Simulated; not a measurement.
# V3Fe: a trial structure relaxed, part 2 of 3

Aim: relax V3Fe from this start, ReO3 type (Pm-3m, No. 221), and see where it ends.

DFT PBE, scalar-relativistic, plane waves, PAW. Earlier steps stand in the parts before.

## 4. Relaxing cell and atoms

The input, input.yaml:

```yaml
crystal:
  lattice:
    - [4.3229797421, 0.0, 0.0]
    - [0.0, 4.3229797421, 0.0]
    - [0.0, 0.0, 4.3229797421]
  atoms:
    - { symbol: V, position: [0.5, 0.0, 0.0] }
    - { symbol: V, position: [0.0, 0.5, 0.0] }
    - { symbol: V, position: [0.0, 0.0, 0.5] }
    - { symbol: Fe, position: [0.0, 0.0, 0.0] }
basis:
  ecutwfc: 420
kpoints:
  mp_grid: { grid: [12, 12, 12] }
hamiltonian:
  xc: pbe
scf:
  occupations: { method: gaussian, width: 0.1 }
output:
  forces: true
  stress: true
  eigenvalues: true
  write_density: true
  write_potential: true
  elf: true
  volumetric_format: npy
relax:
  adjacent_minimum: "off"
  f_tol: 0.01
  max_steps: 80
  cell: { stress_tol: 0.05 }
```

Launch:

```console
> dft run input.yaml --threads 1 --pin off --max-ram 2560MiB --backend cpu --events-out ev --progress --plain --runs-dir out
```

The program printed:

```text
Warning: RAYON_NUM_THREADS=1 ignored (pool sized by the plan → 1); use --threads N
Engine: dft, x86_64-unknown-linux-gnu
Pseudopotentials: kind: paw
Pseudopotential: V, paw, valence charge 13, recommended cutoff 420 eV (normal), V.paw
Pseudopotential: Fe, paw, valence charge 16, recommended cutoff 420 eV (normal), Fe.paw
Functional definition: PBE
  parameter kappa = 0.804
  parameter beta = 0.06672455060314922
  exchange = pbe_x(kappa = kappa, mu = beta*pi^2/3)
  correlation = pbe_c(beta = beta)
Crystal: 4 atoms, lattice volume = 80.789 Å³
Basis set: ecut = 420 eV, 1575 PW (Γ), exchange–correlation on 60×60×60 points (8 copies of the dense FFT grid, shifted against one another)
Bands: 33, of which v1, the nominal top of the filled ones, is band 28 counted from 1 (27 counted from 0)
Symmetry: 48 space group operations
Space group: Pm-3m (ITA 221), of the structure as read, at distance tolerance 4.3e-5 Å
k-points: 84 of 1728
Non-local potential: V, projectors of the file, l = 0: 3, l = 1: 2, l = 2: 3, l = 3: 1
Non-local potential: Fe, projectors of the file, l = 0: 3, l = 1: 2, l = 2: 3, l = 3: 1
PAW form: soft (Blöchl's): semilocal exchange-correlation on the pseudo side does not see the compensation charge
PAW one-centre angular grid: V, 590 points (default); XC on 64 Gauss nodes
PAW one-centre angular grid: Fe, 590 points (default); XC on 64 Gauss nodes
Initial density: superposition of atomic densities (neutral atoms: chi_scale 0, normalization atom), corrected by the library's trained network
Initial wavefunctions: pseudopotential atomic-orbital guess
Functional: x = pbe(κ = 0.804, μ = 0.2195149727645171), c = pbe(β = 0.06672455060314922)
SCF iter   1: F=—  HF=-13212.030480 eV  |F-HF|=—  |Δ(HF+E_count)|=         —  Δρ=2.97e-2  dr2=8.25e-1  ethr=1.77e-3  ⟨swp⟩=4.1  Hψ=9416  notcnv=0
preconditioner: auto → LDOS  [metal: Δε(μ)=0.010 eV  Ē_g=2.790 eV  σ=0.100 eV  W_gap=0.05  n_scr=26 (ndim 8)  ℏωp=19.8 eV  f_vac=0.047  D(μ)=5.58/eV (n_scr^D=56)  β→1.0]
SCF iter   2: F=—  HF=-13212.389968 eV  |F-HF|=—  |Δ(HF+E_count)|=   3.59e-1  Δρ=8.91e-2  dr2=6.20e0  ethr=1.50e-3  ⟨swp⟩=2.5  Hψ=4911  notcnv=0  defer=27  recentre
SCF iter   3: F=—  HF=-13212.007728 eV  |F-HF|=—  |Δ(HF+E_count)|=   3.82e-1  Δρ=2.06e-2  dr2=3.64e-1  ethr=1.50e-3  ⟨swp⟩=3.1  Hψ=5908  notcnv=0  defer=23
SCF iter   4: F=—  HF=-13211.990488 eV  |F-HF|=—  |Δ(HF+E_count)|=   1.72e-2  Δρ=3.46e-3  dr2=6.81e-3  ethr=6.61e-4  ⟨swp⟩=2.0  Hψ=3764  notcnv=0  defer=24
SCF iter   5: F=—  HF=-13211.990853 eV  |F-HF|=—  |Δ(HF+E_count)|=   3.65e-4  Δρ=8.85e-4  dr2=6.89e-4  ethr=1.24e-5  ⟨swp⟩=1.1  Hψ=2755  notcnv=0  defer=24
SCF iter   6: F=—  HF=-13211.990853 eV  |F-HF|=—  |Δ(HF+E_count)|=   2.09e-7  Δρ=3.17e-4  dr2=6.88e-5  ethr=1.25e-6  ⟨swp⟩=2.0  Hψ=3244  notcnv=0  defer=24
SCF iter   7: F=—  HF=-13211.991005 eV  |F-HF|=—  |Δ(HF+E_count)|=   1.52e-4  Δρ=8.74e-5  dr2=5.06e-6  ethr=1.25e-7  ⟨swp⟩=1.9  Hψ=2990  notcnv=0  defer=26
SCF iter   8: F=—  HF=-13211.991005 eV  |F-HF|=—  |Δ(HF+E_count)|=   5.06e-7  Δρ=3.25e-5  dr2=8.33e-7  ethr=9.20e-9  ⟨swp⟩=2.0  Hψ=3645  notcnv=0  defer=26
SCF iter   9: F=-13211.991005 eV  HF=-13211.991005 eV  |F-HF|=2.07e-8  |Δ(HF+E_count)|=   1.99e-8  Δρ=5.89e-6  dr2=3.21e-8  ethr=1.82e-10  ⟨swp⟩=8.2  Hψ=17428  notcnv=0
the search or the solves at the SCF's close seem to have found levels that the self-consistency loop had missed (the run counts 1). By its estimate they hold under 1e-12 electrons; where the run keeps them, the occupations were computed again with them
SCF 1 converged in 9 iterations: F = -13211.991005 eV  dr2 = 3.21e-8
relax step   1: F+E_penalty+E_count = -13211.99100548 eV  Δ(F+E_penalty+E_count) = +0.000e0 eV  max|allowed force component| = 8.467e-29 eV/Å  Δτ_max = 0.0000 Å  P = -0.528 GPa  Ω = 80.789 Å³  (9 SCF iters, dr2 threshold 1.00e-7 eV, accepted)
Crystal: 4 atoms, lattice volume = 80.473 Å³
Initial density: handed on by an earlier stage of this run
Initial wavefunctions: those handed on with the density
iter 1 solved again at ethr=2.01e-6 eV; its pass at ethr=3.10e-3 eV (dr2=1.10e-3 eV) is discarded
SCF iter   1: F=—  HF=-13211.991753 eV  |F-HF|=—  |Δ(HF+E_count)|=         —  Δρ=9.75e-4  dr2=1.12e-3  ethr=2.01e-6  ⟨swp⟩=2.6  Hψ=13582  notcnv=0
preconditioner: auto → LDOS  [metal: Δε(μ)=0.005 eV  Ē_g=2.899 eV  σ=0.100 eV  W_gap=0.03  n_scr=26 (ndim 8)  ℏωp=19.9 eV  f_vac=0.062  D(μ)=6.03/eV (n_scr^D=80)  β→1.0]
SCF iter   2: F=—  HF=-13211.991925 eV  |F-HF|=—  |Δ(HF+E_count)|=   1.72e-4  Δρ=2.36e-3  dr2=4.38e-3  ethr=2.01e-6  ⟨swp⟩=2.0  Hψ=3681  notcnv=0  recentre
SCF iter   3: F=—  HF=-13211.991706 eV  |F-HF|=—  |Δ(HF+E_count)|=   2.20e-4  Δρ=7.85e-4  dr2=6.17e-4  ethr=2.01e-6  ⟨swp⟩=2.0  Hψ=3629  notcnv=0
SCF iter   4: F=—  HF=-13211.991665 eV  |F-HF|=—  |Δ(HF+E_count)|=   4.11e-5  Δρ=6.46e-5  dr2=3.31e-6  ethr=1.12e-6  ⟨swp⟩=2.0  Hψ=3189  notcnv=0
SCF iter   5: F=—  HF=-13211.991794 eV  |F-HF|=—  |Δ(HF+E_count)|=   1.29e-4  Δρ=1.83e-5  dr2=3.77e-7  ethr=7.27e-10  ⟨swp⟩=8.1  Hψ=19711  notcnv=0
SCF iter   6: F=-13211.991794 eV  HF=-13211.991794 eV  |F-HF|=4.26e-10  |Δ(HF+E_count)|=   2.82e-8  Δρ=4.48e-6  dr2=7.44e-9  ethr=6.85e-10  ⟨swp⟩=6.6  Hψ=17263  notcnv=0
SCF 2 converged in 6 iterations: F = -13211.991794 eV  dr2 = 7.44e-9
relax step   2: F+E_penalty+E_count = -13211.99179355 eV  Δ(F+E_penalty+E_count) = -7.881e-4 eV  max|allowed force component| = 2.301e-30 eV/Å  Δτ_max = 0.0000 Å  P = -0.135 GPa  Ω = 80.473 Å³  energy of the carried Pulay correction = +1.344e-4 eV  (6 SCF iters, dr2 threshold 4.00e-7 eV, accepted)
Crystal: 4 atoms, lattice volume = 80.366 Å³
iter 1 solved again at ethr=2.35e-7 eV; its pass at ethr=3.10e-3 eV (dr2=1.29e-4 eV) is discarded
SCF iter   1: F=—  HF=-13211.991768 eV  |F-HF|=—  |Δ(HF+E_count)|=         —  Δρ=3.34e-4  dr2=1.32e-4  ethr=2.35e-7  ⟨swp⟩=2.5  Hψ=13604  notcnv=0
preconditioner: auto → LDOS  [metal: Δε(μ)=0.004 eV  Ē_g=2.901 eV  σ=0.100 eV  W_gap=0.02  n_scr=26 (ndim 8)  ℏωp=19.9 eV  f_vac=0.062  D(μ)=6.01/eV (n_scr^D=80)  β→1.0]
SCF iter   2: F=—  HF=-13211.991793 eV  |F-HF|=—  |Δ(HF+E_count)|=   2.57e-5  Δρ=8.10e-4  dr2=5.15e-4  ethr=2.35e-7  ⟨swp⟩=2.0  Hψ=3681  notcnv=0  recentre
SCF iter   3: F=—  HF=-13211.991765 eV  |F-HF|=—  |Δ(HF+E_count)|=   2.78e-5  Δρ=2.27e-4  dr2=3.96e-5  ethr=2.35e-7  ⟨swp⟩=2.0  Hψ=3587  notcnv=0
SCF iter   4: F=—  HF=-13211.991885 eV  |F-HF|=—  |Δ(HF+E_count)|=   1.19e-4  Δρ=2.05e-5  dr2=3.67e-7  ethr=7.19e-8  ⟨swp⟩=2.0  Hψ=3202  notcnv=0
SCF iter   5: F=-13211.991885 eV  HF=-13211.991885 eV  |F-HF|=8.98e-9  |Δ(HF+E_count)|=   1.05e-8  Δρ=5.10e-6  dr2=3.05e-8  ethr=8.29e-11  ⟨swp⟩=6.7  Hψ=17386  notcnv=0
SCF 3 converged in 5 iterations: F = -13211.991885 eV  dr2 = 3.05e-8
relax step   3: F+E_penalty+E_count = -13211.99188460 eV  Δ(F+E_penalty+E_count) = -9.105e-5 eV  max|allowed force component| = 4.733e-30 eV/Å  Δτ_max = 0.0000 Å  P = +0.001 GPa  Ω = 80.366 Å³  energy of the carried Pulay correction = +1.804e-4 eV  (5 SCF iters, dr2 threshold 4.56e-8 eV, accepted)
Initial wavefunctions: pseudopotential atomic-orbital guess (no wavefunctions were taken with the density)
iter 1 solved again at ethr=2.38e-7 eV; its pass at ethr=3.10e-3 eV (dr2=1.31e-4 eV) is discarded
SCF iter   1: F=—  HF=-13211.991580 eV  |F-HF|=—  |Δ(HF+E_count)|=         —  Δρ=1.08e-5  dr2=3.92e-8  ethr=2.38e-7  ⟨swp⟩=3.4  Hψ=16988  notcnv=0
eigensolver tolerance schedule: the retry pair's looser diagonalisation over-reported the residual by 3333.60 of it (diagonalisation noise at 0.34 of the residual, at the tolerance the schedule requests for it); recorded, not acted on — ethr = c·dr2/N_el stays at c = 1.0e-1
preconditioner: auto → LDOS  [metal: Δε(μ)=0.004 eV  Ē_g=2.900 eV  σ=0.100 eV  W_gap=0.02  n_scr=26 (ndim 8)  ℏωp=19.9 eV  f_vac=0.062  D(μ)=6.01/eV (n_scr^D=80)  β→1.0]
SCF iter   2: F=—  HF=-13211.991704 eV  |F-HF|=—  |Δ(HF+E_count)|=   1.24e-4  Δρ=4.59e-5  dr2=1.78e-6  ethr=7.13e-11  ⟨swp⟩=3.0  Hψ=5855  notcnv=0
SCF iter   3: F=—  HF=-13211.991704 eV  |F-HF|=—  |Δ(HF+E_count)|=   3.20e-8  Δρ=5.38e-5  dr2=2.07e-6  ethr=7.13e-11  ⟨swp⟩=2.9  Hψ=5302  notcnv=0
SCF iter   4: F=—  HF=-13211.991704 eV  |F-HF|=—  |Δ(HF+E_count)|=   1.33e-7  Δρ=1.05e-5  dr2=8.27e-8  ethr=7.13e-11  ⟨swp⟩=2.0  Hψ=5143  notcnv=0
SCF iter   5: F=—  HF=-13211.991704 eV  |F-HF|=—  |Δ(HF+E_count)|=   5.24e-9  Δρ=1.08e-6  dr2=9.48e-10  ethr=7.13e-11  ⟨swp⟩=2.0  Hψ=3324  notcnv=0
SCF iter   6: F=—  HF=-13211.991704 eV  |F-HF|=—  |Δ(HF+E_count)|=  1.15e-10  Δρ=3.23e-7  dr2=7.96e-11  ethr=1.72e-12  ⟨swp⟩=2.0  Hψ=3374  notcnv=0
SCF iter   7: F=-13211.991704 eV  HF=-13211.991704 eV  |F-HF|=1.09e-11  |Δ(HF+E_count)|=    0.00e0  Δρ=1.19e-7  dr2=1.17e-11  ethr=1.00e-12  ⟨swp⟩=5.0  Hψ=11073  notcnv=0
SCF 4 converged in 7 iterations: F = -13211.991704 eV  dr2 = 1.17e-11
relax step   4: F+E_penalty+E_count = -13211.99170390 eV  Δ(F+E_penalty+E_count) = +1.807e-4 eV  max|allowed force component| = 1.316e-29 eV/Å  Δτ_max = 0.0000 Å  P = +0.000 GPa  Ω = 80.366 Å³  stress off target by 2.60e-4 GPa  SCF on the basis re-selected at this cell (its energy is not comparable with the rows above)  (7 SCF iters)
basis re-selected at this cell: Δ(F+E_penalty+E_count) = +1.807e-4 eV, ΔP = -0.001 GPa vs the last step (what re-selecting the basis moved, of the pressure what is left beyond the Pulay correction that the steps carried, after the strain that the cell walked since its last selection, with what the two solves' SCF thresholds leave and, on support functions, any second-order correction that the steps lacked; it is no measure of the basis error at this ecutwfc). This SCF's stress stands 2.60e-4 GPa from its target on what of the cell is left free (relax.cell.stress_tol is 5.00e-2 GPa) and its largest allowed force component is 1.32e-29 eV/Å (relax.f_tol is 1.00e-2 eV/Å): within both
SCF converged after 7 iterations
Free energy (F): -13211.991704 eV
Harris-Foulkes:  -13211.991704 eV  (|F-HF|=1.09e-11)
Internal energy: -13211.961666 eV  (E = F + TS)
E sigma→0 (E₀):  -13211.976685 eV
Entropy (-TS):   -0.030038 eV (-7.510 meV/atom)
Fermi energy:    9.836138 eV
--- Per-component energies (eV) ---
  E_band       = -1078.377927
  E_kinetic    = 1361.811537
  E_local      = -8311.114217  (includes V_loc(G=0)·N_el)
  E_nonlocal   = 81.998682
  E_hartree    = 3663.719800
  E_xc         = -504.827339
  E_vxc        = -641.937075  (∫ρ·V_xc dr)
  E_paw        = -4706.492615  (= ΣΔE_a)
  E_vpaw       = -896.578484  (= ΣTr[D̂ρ^β])
  E_aug_tail   = 0.001877  (compensation charges beyond the density's cutoff)
  E_ewald      = -4797.059391
  E_smearing   = -0.030038  (= −TS)
  E_closure    = 0.000000  (closes the sum)
  Σ components = -13211.991704   (vs F -13211.991704, Δ=0.00e0)
--- Forces (eV/Å), atoms counted from 1 ---
  atom   1  V      0.00000000    -0.00000000    -0.00000000
  atom   2  V     -0.00000000    -0.00000000     0.00000000
  atom   3  V      0.00000000    -0.00000000     0.00000000
  atom   4  Fe     0.00000000     0.00000000     0.00000000
  max |Σ_I F_I| component: 1.47e-29 eV/Å
--- Stress (GPa, compression-positive) ---
        0.000260      -0.000000      -0.000000
       -0.000000       0.000260       0.000000
       -0.000000       0.000000       0.000260
  P = ⅓ Tr σ = 0.0003 GPa (0.003 kbar)
--- Band table (eV; the first three rows and the last of 84) ---
  k-point 0: bands = ["-77.5182", "-54.5571", "-54.5232", "-54.5232", "-43.6810", "-43.6810", "-43.6810", "-28.4506", "-28.4506", "-28.4506", "-28.3505", "-28.3505", "-28.3505", "-28.3022", "-28.3022", "-28.3022", "4.0271", "5.8721", "5.8721", "5.8721", "6.1295", "6.1295", "7.6601", "8.7899", "8.7899", "10.5910", "10.5910", "10.5910", "11.5799", "11.6579", "11.6579", "11.6579", "11.6644"]
  k-point 1: bands = ["-77.5182", "-54.5567", "-54.5241", "-54.5232", "-43.6810", "-43.6810", "-43.6786", "-28.4509", "-28.4492", "-28.4492", "-28.3510", "-28.3510", "-28.3506", "-28.3073", "-28.3033", "-28.3033", "4.0864", "5.8773", "5.9081", "5.9081", "6.1330", "6.1774", "7.6891", "8.7800", "8.8282", "10.5739", "10.5739", "10.5808", "11.2220", "11.2220", "11.5475", "11.6551", "11.6551"]
  k-point 2: bands = ["-77.5181", "-54.5558", "-54.5267", "-54.5231", "-43.6810", "-43.6810", "-43.6719", "-28.4518", "-28.4451", "-28.4451", "-28.3525", "-28.3525", "-28.3509", "-28.3212", "-28.3062", "-28.3062", "4.2552", "5.8914", "6.0116", "6.0116", "6.1424", "6.3140", "7.7809", "8.7421", "8.9399", "10.4957", "10.4957", "10.5527", "10.7089", "10.7089", "11.2158", "11.4509", "11.6432"]
  k-point 83: bands = ["-77.5169", "-54.5435", "-54.5435", "-54.5435", "-43.6443", "-43.6443", "-43.6443", "-28.5883", "-28.4363", "-28.4363", "-28.4363", "-28.3911", "-28.3911", "-28.2947", "-28.2947", "-28.2947", "7.3205", "7.3205", "7.3205", "7.5010", "7.5010", "7.5010", "8.2584", "8.2584", "8.4527", "9.1181", "9.6576", "9.6576", "9.6576", "10.2622", "10.2622", "10.2622", "11.0185"]
--- Relaxed structure (3 steps of the walk, 3 accepted, 1 SCFs on fresh bases) ---
  F+E_penalty+E_count = -13211.99170390 eV   max|allowed force component| = 1.316e-29 eV/Å   (the final SCF, on the basis selected at the relaxed cell)
  cell:  # Å, volume = 80.3657 Å³
    - [4.31542505385891, 1.925929944387236e-34, 1.925929944387236e-34]
    - [1.925929944387236e-34, 4.31542505385891, 4.012354050806741e-35]
    - [2.246918268451775e-34, 2.407412430484045e-35, 4.31542505385891]
  atoms:
    - { symbol: V, position: [0.5, -9.542495580792332e-36, -1.174684106452169e-36] }
    - { symbol: V, position: [-5.568872800975763e-36, 0.5, 1.6097522940298018e-36] }
    - { symbol: V, position: [1.856290933665341e-36, 1.3661141089834508e-35, 0.5] }
    - { symbol: Fe, position: [1.856290933702484e-36, 1.0992722872720862e-35, -1.8852954794040166e-37] }
```

It took 64 s on 1 thread of Intel Xeon Platinum 8488C (Sapphire Rapids), shared host; peak memory 0.52 GiB.

Step by step:

```csv
step,E - E(step 1) (eV/cell),largest force component (eV/Å),pressure (GPa),volume (Å³)
1,0.0000,0.0000,-0.53,80.79
2,-0.0008,0.0000,-0.14,80.47
3,-0.0009,0.0000,0.00,80.37
4,-0.0007,0.0000,0.00,80.37
```

Step 1 is the start. Step 4 repeats the geometry before it on a plane-wave basis chosen anew for that cell, so its energy need not be comparable with the rows above.

|  | before | after | change |
| --- | --- | --- | --- |
| a (Å) | 4.323 | 4.315 | -0.2 % |
| b (Å) | 4.323 | 4.315 | -0.2 % |
| c (Å) | 4.323 | 4.315 | -0.2 % |
| volume (Å³/atom) | 20.20 | 20.09 | -0.5 % |
| shortest distance (Å) | 2.161 | 2.158 | -0.2 % |
| space group (0.01 Å) | Pm-3m | Pm-3m | same |

Forces and stress were held to the start's 48 operations: a distortion of lower symmetry was not tested.

Density in a lattice plane of the grid's cell (edges 4.32 and 4.32 Å, at 0.000 of the third edge), which holds V and Fe.

Ten even steps from '0' (0.07 e/Å³) to '9' (35.69 e/Å³):
```
753100000123332100000135
321000000011211000000012
100000000000000000000000
000000000000000000000000
000000000000000000000000
000000000000000000000000
000000000000000000000000
211000000000000000000011
332100000000000000000123
442100000000000000000124
332100000000000000000123
211000000000000000000011
000000000000000000000000
000000000000000000000000
000000000000000000000000
000000000000000000000000
100000000000000000000000
321000000011211000000012
753100000123332100000135
974100000124442100000147
```
Columns run along the first of these edges and rows up along the second, over one cell in 24 and 20 even steps from the bottom left corner. Atoms in the plane (fractional): V at (0.50, 1.00), V at (0.00, 0.50), Fe at (0.00, 1.00).

ELF in the same plane.

Ten even steps from '0' (0.18) to '9' (0.90):
```
986310003677777630001368
653100101467876410100135
321001210146664101210012
110123320002220002332101
000123431000000013432100
110012333210001233321001
543100123322222332100134
776420012333333321002467
778741001334443310014787
678752001234443210025787
778741001334443310014787
776420012333333321002467
543100123322222332100134
110012333210001233321001
000123431000000013432100
110123320002220002332101
321001210146664101210012
653100101467876410100135
986310003677777630001368
997421013677677631012479
```
Columns run along the first of these edges and rows up along the second, over one cell in 24 and 20 even steps from the bottom left corner. Atoms in the plane (fractional): V at (0.50, 1.00), V at (0.00, 0.50), Fe at (0.00, 1.00).

Both are smooth fields of the valence electrons: close to the nuclei they are not physical.

Outside the cores ELF peaks at 0.58 between the atoms, 1.6 Å from Fe.

## 5. Stability test: the unmoved cell on a coarse mesh

The input, input.yaml:

```yaml
crystal:
  lattice:
    - [4.3154250539, 0.0, 0.0]
    - [0.0, 4.3154250539, 0.0]
    - [0.0, 0.0, 8.6308501077]
  atoms:
    - { symbol: V, position: [0.5, 0.0, 0.5] }
    - { symbol: V, position: [0.5, 1.0, 0.0] }
    - { symbol: V, position: [0.0, 0.5, 0.0] }
    - { symbol: V, position: [0.0, 0.5, 0.5] }
    - { symbol: V, position: [0.0, 0.0, 0.25] }
    - { symbol: V, position: [0.0, 0.0, 0.75] }
    - { symbol: Fe, position: [0.0, 0.0, 0.5] }
    - { symbol: Fe, position: [0.0, 0.0, 1.0] }
basis:
  ecutwfc: 420
kpoints:
  mp_grid: { grid: [6, 6, 4] }
hamiltonian:
  xc: pbe
scf:
  occupations: { method: gaussian, width: 0.1 }
output:
  forces: true
  stress: true
  eigenvalues: true
```

Launch:

```console
> dft run input.yaml --threads 1 --pin off --max-ram 2560MiB --backend cpu --events-out ev --progress --plain --runs-dir out
```

The program printed, cut to the lines that bear on the results:

```text
Warning: RAYON_NUM_THREADS=1 ignored (pool sized by the plan → 1); use --threads N
[...]
[... 4 set-up lines as earlier in the session ...]
[...]
Crystal: 8 atoms, lattice volume = 160.731 Å³
[...]
  atom   5  V      0.00000000     0.00000000     0.00000000
  atom   6  V      0.00000000     0.00000000     0.00000000
  atom   7  Fe    -0.00000000    -0.00000000     0.00000000
  atom   8  Fe    -0.00000000    -0.00000000     0.00000000
[...]
--- Stress (GPa, compression-positive) ---
       -0.052858       0.000000       0.000000
        0.000000      -0.052858       0.000000
        0.000000       0.000000      -0.065821
  P = ⅓ Tr σ = -0.0572 GPa (-0.572 kbar)
--- Band table (eV; the first three rows and the last of 30) ---
[...]
```

Run time: 18 s. Hardware: 1 thread of Intel Xeon Platinum 8488C (Sapphire Rapids), shared host; peak memory 0.58 GiB.

The cell is 2 times the relaxed one, so that distortions of longer period can show.

[end of part 2 of 3]
